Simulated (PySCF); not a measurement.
# VH₂O₂: ligand-field states

Wanted: ligand-field states for VH₂O₂.

Programs: PySCF 2.14.0, with routines of our own; each step states its level. All values are computed. Atoms count from 0.

### 1 The starting structure

5 atoms, charge 0, states of the metal's open shell are computed; geometry from: model start, shaken.

### 2 Geometry optimisation at PBE0-D3(BJ)/def2-TZVP

What the job is given:

```
{"job": {"xc": "PBE0", "basis": "def2-TZVP", "d3": "d3bj", "grid": 1, "maxiter": 45, "kind": "geom"}, "charge": 0, "metal": "V", "open_shell": "d3"}
V      0.000020     0.004480    -0.004110
O     -0.013360    -0.006820     1.865130
H      0.800900     0.020100     2.412620
O     -0.009310     0.007350    -1.874650
H     -0.798420    -0.013960    -2.420440
```

Command:

```
OMP_NUM_THREADS=1 python lf_run.py task.json out
```

The driver reads the jobs from task.json and runs them one after another.

The log of the run:

```text
step   0  E = -1095.39997801  max force = 0.026004
step   1  E = -1095.40452090  max force = 0.009131
step   2  E = -1095.40823110  max force = 0.013919
step   3  E = -1095.41431907  max force = 0.023156
step   4  E = -1095.41669948  max force = 0.011373
step   5  E = -1095.41716303  max force = 0.000732
step   6  E = -1095.41718121  max force = 0.001044
step   7  E = -1095.41718285  max force = 0.000246
optimisation converged
```

Wall time 37 s (1 thread of Intel Xeon 6975P-C, shared host); peak memory 0.4 GiB.

Along the way:

```tsv
step	energy from step 0 (eV)	largest force component (eV/Å)
0	0.0000	1.3372
1	-0.1236	0.4695
2	-0.2246	0.7157
3	-0.3902	1.1907
4	-0.4550	0.5848
5	-0.4676	0.0376
6	-0.4681	0.0537
7	-0.4682	0.0126
```

Close pairs (by a distance rule), those that changed most:

```tsv
bond	before (Å)	after (Å)	change (Å)
V0–O3	1.871	1.775	-0.096
V0–O1	1.869	1.775	-0.095
O1–H2	0.982	0.952	-0.030
O3–H4	0.960	0.952	-0.008
```

The next job starts from the end point, and lists it.

```tsv
at the end point	value
point group (found at 0.08 Å tolerance)	Dinfh
rotational constants (GHz, main isotopes)	4.366, 4.366
dipole moment (D)	0.00
⟨S²⟩	3.769
```

### 3 Ligand-field states: state-averaged CASSCF

What the job is given:

```
{"job": {"kind": "lf", "basis": {"metal": "x2c-TZVPall", "ligand": "x2c-SVPall"}, "nevpt": true}, "charge": 0, "metal": "V", "open_shell": "d3"}
V      0.000000     0.000000     0.000000
O      0.000000     0.000000     1.774815
H     -0.000000    -0.000000     2.726378
O      0.000000    -0.000000    -1.774840
H     -0.000000    -0.000000    -2.726443
```

With the program's defaults for keys left out, this is: state-averaged CASSCF of the metal shell.

The log of the run:

```text
ValueError: cannot convert float NaN to integer
```

Run time: 3.7 s. Hardware: 1 thread of Intel Xeon 6975P-C, shared host; peak memory 0.4 GiB.

Diagnosis: The driver itself broke with the error shown; the message names no setting of the input.

### 4 Ligand-field states: state-averaged CASSCF (basis x2c-TZVPall)

What the job is given:

```
{"job": {"kind": "lf", "basis": "x2c-TZVPall", "nevpt": true}, "charge": 0, "metal": "V", "open_shell": "d3"}
V      0.000000     0.000000     0.000000
O      0.000000     0.000000     1.774815
H     -0.000000    -0.000000     2.726378
O      0.000000    -0.000000    -1.774840
H     -0.000000    -0.000000    -2.726443
```

Level: state-averaged CASSCF of the metal shell.

The log of the run:

```text
ValueError: cannot convert float NaN to integer
```

It took 3.2 s on 1 thread of Intel Xeon 6975P-C, shared host; peak memory 0.4 GiB.

Why it failed: The driver itself broke with the error shown; the message names no setting of the input.

### 5 Ligand-field states: state-averaged CASSCF (avg hs)

What the job is given:

```
{"job": {"kind": "lf", "basis": {"metal": "x2c-TZVPall", "ligand": "x2c-SVPall"}, "nevpt": true, "avg": "hs"}, "charge": 0, "metal": "V", "open_shell": "d3"}
V      0.000000     0.000000     0.000000
O      0.000000     0.000000     1.774815
H     -0.000000    -0.000000     2.726378
O      0.000000    -0.000000    -1.774840
H     -0.000000    -0.000000    -2.726443
```

Level: state-averaged CASSCF of the metal d shell, SC-NEVPT2 on the averaged canonical orbitals, state-interaction spin-orbit coupling.

The log of the run:

```text
basis functions 86, electrons 41, active (3e, 5o)
stage 1: DIIS on the effective Fock matrix, level shift 0.30
cycle   1  E = -1098.7793049410  dE = -1.099e+03  max|g| = 4.907e-01
cycle   2  E = -1098.8763475329  dE = -9.704e-02  max|g| = 3.019e-01
cycle   3  E = -1098.9556357150  dE = -7.929e-02  max|g| = 1.554e-01
cycle   4  E = -1099.0112194574  dE = -5.558e-02  max|g| = 1.272e-01
cycle   5  E = -1099.0384338690  dE = -2.721e-02  max|g| = 1.041e-01
cycle   6  E = -1099.0565991920  dE = -1.817e-02  max|g| = 6.286e-02
cycle   7  E = -1099.0631188172  dE = -6.520e-03  max|g| = 3.833e-02
cycle   8  E = -1099.0660804756  dE = -2.962e-03  max|g| = 2.121e-02
cycle   9  E = -1099.0673487887  dE = -1.268e-03  max|g| = 1.147e-02
cycle  10  E = -1099.0677702968  dE = -4.215e-04  max|g| = 6.348e-03
cycle  11  E = -1099.0678829707  dE = -1.127e-04  max|g| = 4.389e-03
cycle  12  E = -1099.0679105351  dE = -2.756e-05  max|g| = 2.804e-03
cycle  13  E = -1099.0679182374  dE = -7.702e-06  max|g| = 2.207e-03
cycle  14  E = -1099.0679211196  dE = -2.882e-06  max|g| = 1.329e-03
cycle  15  E = -1099.0679220179  dE = -8.983e-07  max|g| = 8.554e-04
cycle  16  E = -1099.0679223795  dE = -3.616e-07  max|g| = 6.781e-04
cycle  17  E = -1099.0679225380  dE = -1.585e-07  max|g| = 4.375e-04
cycle  18  E = -1099.0679226098  dE = -7.186e-08  max|g| = 3.613e-04
cycle  19  E = -1099.0679226461  dE = -3.631e-08  max|g| = 2.241e-04
cycle  20  E = -1099.0679226664  dE = -2.022e-08  max|g| = 2.194e-04
cycle  21  E = -1099.0679226769  dE = -1.055e-08  max|g| = 1.801e-04
cycle  22  E = -1099.0679226839  dE = -6.942e-09  max|g| = 1.513e-04
cycle  23  E = -1099.0679226893  dE = -5.404e-09  max|g| = 1.164e-04
cycle  24  E = -1099.0679226925  dE = -3.271e-09  max|g| = 9.073e-05
cycle  25  E = -1099.0679226948  dE = -2.246e-09  max|g| = 7.070e-05
cycle  26  E = -1099.0679226962  dE = -1.443e-09  max|g| = 5.470e-05
cycle  27  E = -1099.0679226970  dE = -7.810e-10  max|g| = 4.242e-05
cycle  28  E = -1099.0679226975  dE = -4.857e-10  max|g| = 3.192e-05
cycle  29  E = -1099.0679226978  dE = -2.681e-10  max|g| = 2.410e-05
cycle  30  E = -1099.0679226979  dE = -1.519e-10  max|g| = 1.811e-05
cycle  31  E = -1099.0679226980  dE = -8.163e-11  max|g| = 1.382e-05
cycle  32  E = -1099.0679226980  dE = -4.775e-11  max|g| = 1.068e-05
cycle  33  E = -1099.0679226981  dE = -2.728e-11  max|g| = 8.158e-06
converged average energy = -1099.0679226981

 mult deg   label        CASSCF/cm-1   NEVPT2/cm-1
   4   1   4Sigmag-            0.0           0.0
   4   2   4Pig             5319.6        9674.7
   4   2   4Phig            7335.5       10191.7
   2   2   2Gammag         13574.2       12138.9
   2   2   2Deltag         17050.5       13587.9
   2   1   2Sigmag-        17322.8       14527.8
   2   1   2Sigmag+        16416.7       14586.0
   4   2   4Pig            16586.2       18015.8
   2   2   2Phig           17561.7       19448.2
   2   2   2Deltag         25659.6       19825.8
   4   2   4Deltag         14255.8       21087.6
   2   2   2Pig            20450.9       21868.0
   2   2   2Pig            21134.4       22393.5
   2   2   2Hg             19166.9       22878.5
   2   2   2Pig            24836.1       24429.3
   2   2   2Phig           23249.9       24777.3
   2   2   2Pig            29336.8       30012.6
   4   1   4Sigmag-        28578.3       30956.3
   2   2   2Phig           34099.5       32986.1
   2   2   2Deltag         31708.5       34656.9
   2   2   2Gammag         30123.0       34769.7
   2   1   2Sigmag+        32347.0       35237.1
   2   1   2Sigmag-        33592.0       36991.1
   2   2   2Pig            44859.8       40229.0
   2   1   2Sigmag-        40198.4       40624.0
   2   2   2Deltag         40233.3       40940.7
   2   2   2Deltag         55455.1       52337.5
   2   2   2Pig            60388.2       57609.9
   2   1   2Sigmag+        62315.3       58489.8

spin-orbit levels / cm-1
      0.00  x2  4Sigmag- 1.00
      6.44  x2  4Sigmag- 1.00
   9599.46  x2  4Pig 1.00
   9651.71  x2  4Pig 1.00
   9705.18  x2  4Pig 1.00
   9759.21  x2  4Pig 1.00
   9940.15  x2  4Phig 1.00
  10112.40  x2  4Phig 1.00
  10278.62  x2  4Phig 1.00
  10436.66  x2  4Phig 0.99
  12147.94  x2  2Gammag 1.00
  12167.00  x2  2Gammag 0.99
  13563.52  x2  2Deltag 1.00
  13634.12  x2  2Deltag 1.00
  14377.63  x2  2Sigmag- 0.59 2Sigmag+ 0.40
  14745.23  x2  2Sigmag+ 0.60 2Sigmag- 0.40
  17954.96  x2  4Pig 1.00
  17992.60  x2  4Pig 1.00
  18039.69  x2  4Pig 1.00
  18096.86  x2  4Pig 1.00
  19376.97  x2  2Phig 0.99
  19509.31  x2  2Phig 0.98
  19777.85  x2  2Deltag 1.00
  19898.99  x2  2Deltag 1.00
  20908.81  x2  4Deltag 0.97
  21036.46  x2  4Deltag 0.99
  21159.38  x2  4Deltag 0.99
  21284.16  x2  4Deltag 0.99
  21789.53  x2  2Pig 0.97
  21974.87  x2  2Pig 0.98
```

Run time: 2.8 s. Hardware: 1 thread of Intel Xeon 6975P-C, shared host; peak memory 0.4 GiB.

Warnings kept with the result: strongly covalent, metal-shell active space is small for this complex.

In short:

```tsv
quantity	value
spin-orbit constant ζ	153 cm⁻¹
```

Powder susceptibility:

```tsv
T (K)	χT (cm³ K/mol)	μ(eff)
2	1.386	3.33
5	1.653	3.64
10	1.766	3.76
20	1.807	3.80
30	1.817	3.81
50	1.825	3.82
75	1.830	3.83
100	1.834	3.83
150	1.841	3.84
200	1.847	3.84
250	1.854	3.85
300	1.861	3.86
```

### 6 Summary of results

| quantity | value |
| --- | --- |
| point group | Dinfh |
| rotational constants (main isotopes) | 4.37, 4.37 GHz |
| spin-orbit constant ζ (step 5, state-averaged CASSCF (avg hs)) | 153 cm⁻¹ |
| ground multiplicity, μ(eff) at 300 K (step 5, 2 donors at 1.77 Å) | 4, 3.86 μB |
| runs | 2 failed, 0 ended on unsound input |

In words: The optimisation took 7 steps and gained 0.468 eV; among the close pairs (by a distance rule), V0–O3 changed most, from 1.871 to 1.775 Å. No frequency check was run at this level, so the end point may be a saddle. In step 5, χT goes from 1.39 at 2 K to 1.86 cm³ K/mol at 300 K, as higher levels fill or mix in. 
